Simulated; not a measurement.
This script for a ladder of methods at one geometry of AlH5O2SeSi, SMILES O[Si](O)([AlH2])[SeH] with the Python package of the program (0.2.0) holds a mistake.

The script reads `alh5o2sesi.xyz`:
```text
10

O    -0.23600    1.76600    0.71300
Si    0.26500    0.33030    0.02510
O     1.85760    0.05740    0.50140
Al   -1.02390   -1.42950    0.77460
Se    0.17130    0.44400   -2.26770
H    -1.19510    1.94680    0.32940
H     2.18310   -0.77140    0.04810
H    -1.86500   -2.30940   -0.28460
H    -1.21060   -1.73310    2.38250
H     1.13670    1.64760   -2.21880
```

`alh5o2sesi_methods.py`:
```python
from pathlib import Path

import dft as az
import numpy as np

alh5o2sesi = az.Crystal.molecule_from_extxyz("alh5o2sesi.xyz")

calc = alh5o2sesi.calculation()
calc = calc.basis(gaussian="def2-SVP")
calc = calc.basis(500)

print("functional    E (Ha)        dipole (D)   HOMO (eV)  LUMO (eV)")
for name in ["pbe0", "cam_b3lyp", "lc_wpbe", "blyp", "hf", "pbe"]:
    report = calc.functional(name).forces().orbitals().run(runs_dir="runs").report
    lines = Path(report["orbitals_path"]).read_text().splitlines()
    field_of = lambda key: [line.split("=")[1].strip() for line in lines if line.startswith(key)]
    orbitals = [(27.211386 * float(e), s, float(n)) for e, s, n in zip(field_of("Ene="), field_of("Spin="), field_of("Occup="))]
    homo = max(e for e, _, n in orbitals if n > 0.5)
    lumo = min(e for e, _, n in orbitals if n < 0.5)
    dipole = 4.803205 * np.linalg.norm(report["charge_distribution"]["dipole_moment_e_ang"])
    print(f"{name:10s} {report['free_energy_ev'] / 27.211386246:14.6f} {dipole:9.3f} {homo:11.3f} {lumo:10.3f}")
```

```console
$ python alh5o2sesi_methods.py
functional    E (Ha)        dipole (D)   HOMO (eV)  LUMO (eV)
Traceback (most recent call last):
  File "alh5o2sesi_methods.py", line 14, in <module>
    report = calc.functional(name).forces().orbitals().run(runs_dir="runs").report
             ~~~~~~~~~~~~~~~~~~~~~~~~~~~~~~~~~~~~~~~~~~~~~^^^^^^^^^^^^^^^^^
  ...
dft.RefusalError: invalid value for `basis.gaussian`: such a run doesn't read basis.ecutwfc; remove what it names
$ echo $?
1
```
(Library frames cut from the traceback.)

What is wrong, and how is it mended?

The fault: a plane-wave cutoff beside a Gaussian basis. The correction:

```diff
--- before
+++ after
@@ -7,5 +7,3 @@
 
-calc = alh5o2sesi.calculation()
-calc = calc.basis(gaussian="def2-SVP")
-calc = calc.basis(500)
+calc = alh5o2sesi.calculation().basis(gaussian="def2-SVP")
```

With that change:

```console
$ python alh5o2sesi_methods.py
functional    E (Ha)        dipole (D)   HOMO (eV)  LUMO (eV)
pbe0         -3085.741221     1.037      -7.141     -2.425
cam_b3lyp    -3086.499120     1.147      -8.356     -1.442
lc_wpbe      -3085.827146     1.087      -9.659     -0.408
blyp         -3086.419924     0.898      -5.720     -2.927
hf           -3082.812799     1.472      -9.838      0.330
pbe          -3085.613075     0.834      -5.898     -3.093
```

Total energies depend on the basis set; only differences at equal settings carry meaning. The geometry is a force-field or estimated start, not a minimum of this method, and the basis set is short of its limit. A lower total doesn't mark the better method: functionals have no common bound, and MP2 and coupled cluster aren't variational. Levels such as HOMO and LUMO are orbital energies: with these approximate functionals they aren't the ionisation energy and electron affinity, and their gap isn't the fundamental gap. Wall time of the script: 37 s on 1 thread of Arm Neoverse V1 (shared host), peak memory 0.42 GiB.

(Lines on the test bed's own set-up are left out of the output.)
